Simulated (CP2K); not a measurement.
# BLYP-D3(BJ)/DZVP-MOLOPT-SR-GTH (core potential) run of InNH3Cl (SMILES [NH2][InH][Cl])

What is the vertical singlet–triplet gap of InNH3Cl at BLYP-D3(BJ)/DZVP-MOLOPT-SR-GTH (core potential)? 

Program for the calculation: CP2K 2026.2.

3 further runs of the same task are left out: 3 set aside as unsound or not needed.

**1. The molecule**

The species is InNH3Cl (6 atoms), meant as a singlet with charge 0. As SMILES, `[NH2][InH][Cl]`. Geometry: relaxed at PBE0-D4/def2-TZVP.

Bond lengths: N1–In2 1.995 Å, In2–Cl3 2.339 Å, N1–H4 1.007 Å, N1–H5 1.008 Å, In2–H6 1.693 Å. Angles: N1–In2–Cl3 109.2°, N1–In2–H6 131.5°, Cl3–In2–H6 119.1°, In2–N1–H4 121.6°, In2–N1–H5 118.5°, H4–N1–H5 111.0°.

**2. A single-point energy at BLYP-D3(BJ)/DZVP-MOLOPT-SR-GTH (core potential)**

The input, molecule.xyz:

```xyz
6

N     -1.020800     0.188100    -0.504100
In     0.792100     0.148600     0.327900
Cl     0.990800    -1.771000     1.649200
H     -1.219400     0.761400    -1.308200
H     -1.558200    -0.664500    -0.526800
H      2.057500     1.273400     0.315800
```

The input, run.inp:

```
&FORCE_EVAL
  METHOD QUICKSTEP
  &DFT
    BASIS_SET_FILE_NAME BASIS_MOLOPT
    POTENTIAL_FILE_NAME GTH_POTENTIALS
    &QS
      METHOD GPW
      EPS_DEFAULT 1.0E-10
    &END QS
    &MGRID
      CUTOFF 400
      REL_CUTOFF 50
      NGRIDS 4
    &END MGRID
    &POISSON
      PERIODIC NONE
      POISSON_SOLVER MULTIPOLE
    &END POISSON
    &SCF
      SCF_GUESS ATOMIC
      EPS_SCF 1.0E-06
      MAX_SCF 80
      ADDED_MOS 3
      &DIAGONALIZATION
        ALGORITHM STANDARD
      &END DIAGONALIZATION
      &MIXING
        METHOD BROYDEN_MIXING
        ALPHA 0.3
        NBUFFER 8
      &END MIXING
    &END SCF
    &XC
      &XC_FUNCTIONAL BLYP
      &END XC_FUNCTIONAL
      &VDW_POTENTIAL
        POTENTIAL_TYPE PAIR_POTENTIAL
        &PAIR_POTENTIAL
          TYPE DFTD3(BJ)
          PARAMETER_FILE_NAME dftd3.dat
          REFERENCE_FUNCTIONAL BLYP
          R_CUTOFF 15
        &END PAIR_POTENTIAL
      &END VDW_POTENTIAL
    &END XC
    &PRINT
      &MOMENTS
        PERIODIC F
        REFERENCE COM
        MAX_MOMENT 1
      &END MOMENTS
      &MO ON
        ENERGIES T
        OCCUPATION_NUMBERS T
        NDIGITS 6
        &EACH
          QS_SCF 0
        &END EACH
        ADD_LAST NUMERIC
      &END MO
      &HIRSHFELD OFF
      &END HIRSHFELD
    &END PRINT
  &END DFT
  &SUBSYS
    &CELL
      ABC 10.6 10 10
      PERIODIC NONE
    &END CELL
    &TOPOLOGY
      COORD_FILE_NAME molecule.xyz
      COORD_FILE_FORMAT XYZ
      &CENTER_COORDINATES
      &END CENTER_COORDINATES
    &END TOPOLOGY
    &KIND N
      BASIS_SET DZVP-MOLOPT-SR-GTH-q5
      POTENTIAL GTH-BLYP-q5
    &END KIND
    &KIND In
      BASIS_SET DZVP-MOLOPT-SR-GTH-q13
      POTENTIAL GTH-BLYP-q13
    &END KIND
    &KIND Cl
      BASIS_SET DZVP-MOLOPT-SR-GTH-q7
      POTENTIAL GTH-BLYP-q7
    &END KIND
    &KIND H
      BASIS_SET DZVP-MOLOPT-SR-GTH-q1
      POTENTIAL GTH-BLYP-q1
    &END KIND
  &END SUBSYS
&END FORCE_EVAL

&GLOBAL
  PROJECT run
  RUN_TYPE ENERGY
  PRINT_LEVEL MEDIUM
&END GLOBAL
```

On the command line:

```sh
OMP_NUM_THREADS=1 cp2k.psmp run.inp > run.out
```

What it wrote:

```text
CP2K| version string:                                       CP2K version 2026.2
[...]
 GLOBAL| Method name                                                        CP2K
[...]
 GLOBAL| Run type                                                         ENERGY
[...]
 DFT| Spin restricted Kohn-Sham (RKS) calculation                            RKS
 DFT| Multiplicity                                                             1
[...]
 DFT| Charge                                                                   0
[...]
 FUNCTIONAL| BECKE88:
 FUNCTIONAL| LYP:
[...]
 QS| Method:                                                                 GPW
[...]
 QS| Density cutoff [a.u.]:                                                200.0
[...]
 QS| Relative density cutoff [a.u.]:                                        25.0
[...]
                             - Atoms:                                          6
[...]
                             - Spherical basis functions:                     66
[...]
 Number of electrons:                                                         28
[...]
     1 NoMix/Diag. 0.30E+00    2.1     1.06797865       -82.3644156155 -8.24E+01
[...]
    18 Broy./Diag. 0.30E+00    3.3     0.00000092       -82.7797900527  9.53E-06
  *** SCF run converged in    18 steps ***
[...]
  Overlap energy of the core charge distribution:               0.00000027590545
  Self energy of the core charge distribution:               -152.82757483371623
  Core Hamiltonian energy:                                     44.90815099553014
  Hartree energy:                                              38.98998082672446
  Exchange-correlation energy:                                -13.84167572709816
  Dispersion energy:                                           -0.00867159008963
  Total energy:                                               -82.77979005274396
[...]
                     Mulliken Population Analysis
 #  Atom  Element  Kind  Atomic population                           Net charge
       1     N        1          5.292827                             -0.292827
       2     In       2         12.724166                              0.275834
       3     Cl       3          7.260706                             -0.260706
       4     H        4          0.913880                              0.086120
       5     H        4          0.904494                              0.095506
       6     H        4          0.903926                              0.096074
 # Total charge                             28.000000                  0.000000
[...]
  Dipole moment [Debye]
    X= -0.3701927E+00 Y=  0.1848303E+01 Z= -0.2215629E+01  Total=      2.9089993
 ENERGY| Total FORCE_EVAL ( QS ) energy [hartree]            -82.779790052743962
[...]
```

It took 56 s on 1 thread of Intel Xeon at 2.70GHz, shared host; peak memory 1.5 GiB.

**3. The triplet at the same level**

The input, gas.inp:

```
&GLOBAL
    PROJECT gas
    RUN_TYPE ENERGY
    PRINT_LEVEL MEDIUM
&END GLOBAL

&FORCE_EVAL
    METHOD QUICKSTEP
    &DFT
        BASIS_SET_FILE_NAME BASIS_MOLOPT
        POTENTIAL_FILE_NAME GTH_POTENTIALS
        MULTIPLICITY 3
        LSD T
        &QS
            METHOD GPW
            EPS_DEFAULT 1.0E-10
        &END QS
        &MGRID
            CUTOFF 400
            REL_CUTOFF 50
            NGRIDS 4
        &END MGRID
        &POISSON
            PERIODIC NONE
            POISSON_SOLVER MULTIPOLE
        &END POISSON
        &SCF
            SCF_GUESS ATOMIC
            EPS_SCF 1.0E-05
            MAX_SCF 40
            &OT
                MINIMIZER DIIS
                PRECONDITIONER FULL_ALL
            &END OT
            &OUTER_SCF
                EPS_SCF 1.0E-05
                MAX_SCF 2
            &END OUTER_SCF
        &END SCF
        &XC
            &XC_FUNCTIONAL BLYP
            &END XC_FUNCTIONAL
            &VDW_POTENTIAL
                POTENTIAL_TYPE PAIR_POTENTIAL
                &PAIR_POTENTIAL
                    TYPE DFTD3(BJ)
                    PARAMETER_FILE_NAME dftd3.dat
                    REFERENCE_FUNCTIONAL BLYP
                    R_CUTOFF 15
                &END PAIR_POTENTIAL
            &END VDW_POTENTIAL
        &END XC
        &PRINT
            &MOMENTS
                PERIODIC F
                REFERENCE COM
                MAX_MOMENT 1
            &END MOMENTS
            &MO_CUBES
                NLUMO 2
                NHOMO -1
                WRITE_CUBE F
            &END MO_CUBES
            &HIRSHFELD OFF
            &END HIRSHFELD
        &END PRINT
    &END DFT
    &SUBSYS
        &CELL
            ABC 10.6 10 10
            PERIODIC NONE
        &END CELL
        &COORD
            N      4.029550     5.436900     4.325400
            In     5.842450     5.397400     5.157400
            Cl     6.041150     3.477800     6.478700
            H      3.830950     6.010200     3.521300
            H      3.492150     4.584300     4.302700
            H      7.107850     6.522200     5.145300
        &END COORD
        &KIND N
            BASIS_SET DZVP-MOLOPT-SR-GTH-q5
            POTENTIAL GTH-BLYP-q5
        &END KIND
        &KIND In
            BASIS_SET DZVP-MOLOPT-SR-GTH-q13
            POTENTIAL GTH-BLYP-q13
        &END KIND
        &KIND Cl
            BASIS_SET DZVP-MOLOPT-SR-GTH-q7
            POTENTIAL GTH-BLYP-q7
        &END KIND
        &KIND H
            BASIS_SET DZVP-MOLOPT-SR-GTH-q1
            POTENTIAL GTH-BLYP-q1
        &END KIND
    &END SUBSYS
&END FORCE_EVAL
```

On the command line:

```sh
OMP_NUM_THREADS=1 cp2k.psmp gas.inp > gas.out
```

What it wrote (excerpt; [...] marks lines left out):

```text
CP2K| version string:                                       CP2K version 2026.2
[...]
 GLOBAL| Method name                                                        CP2K
[...]
 GLOBAL| Run type                                                         ENERGY
[...]
 DFT| Spin unrestricted (spin-polarized) Kohn-Sham calculation               UKS
 DFT| Multiplicity                                                             3
[...]
 DFT| Charge                                                                   0
[...]
 FUNCTIONAL| BECKE88:
 FUNCTIONAL| LYP:
[...]
 QS| Method:                                                                 GPW
[...]
 QS| Density cutoff [a.u.]:                                                200.0
[...]
 QS| Relative density cutoff [a.u.]:                                        25.0
[...]
                             - Atoms:                                          6
[...]
                             - Spherical basis functions:                     66
[...]
 Number of electrons:                                                         15
[...]
     1 OT DIIS     0.15E+00    3.6     0.13553897       -79.7060948918 -7.97E+01
[...]
    16 OT DIIS     0.15E+00    4.0     0.00000936       -82.6161215728 -3.13E-07
  *** SCF run converged in    16 steps ***
[...]
  Overlap energy of the core charge distribution:               0.00000027590545
  Self energy of the core charge distribution:               -152.82757483371623
  Core Hamiltonian energy:                                     45.03584373314751
  Hartree energy:                                              38.99924939576732
  Exchange-correlation energy:                                -13.81496855385278
  Dispersion energy:                                           -0.00867159008963
  Total energy:                                               -82.61612157283835
[...]
                     Mulliken Population Analysis
 #  Atom  Element  Kind  Atomic population (alpha,beta) Net charge  Spin moment
       1     N        1         2.862895     2.107123     0.029982     0.755772
       2     In       2         7.004879     6.192638    -0.197517     0.812241
       3     Cl       3         3.719557     3.443682    -0.163239     0.275875
[...]
  Dipole moment [Debye]
    X= -0.3728528E+01 Y=  0.1908160E+01 Z= -0.1192413E+01  Total=      4.3548643
[...]
 HOMO - LUMO gap [eV] :    0.368186
 ENERGY| Total FORCE_EVAL ( QS ) energy [hartree]            -82.616121572838352
[...]
```

It took 4.3 min on 1 thread of Intel Xeon at 2.70GHz, shared host; peak memory 1.1 GiB.

**4. Outcome**

Level: BLYP-D3(BJ)/DZVP-MOLOPT-SR-GTH (core potential).

```
                                        quantity          value
                           singlet: total energy   -82.77979 Eh
                          singlet: dipole moment         2.91 D
                            singlet: HOMO energy       -6.04 eV
                            singlet: LUMO energy       -1.83 eV
                          singlet: HOMO–LUMO gap        4.20 eV
                      singlet: dispersion energy  -22.77 kJ/mol
                           triplet: total energy   -82.61612 Eh
                          triplet: dipole moment         4.35 D
     triplet: HOMO energy (highest over α and β)       -1.97 eV
                      triplet: dispersion energy  -22.77 kJ/mol
                                   triplet: ⟨S²⟩          2.006
vertical energy of the triplet above the singlet       4.454 eV
```

In words: At this shape the triplet lies 4.45 eV (103 kcal/mol) above the singlet.
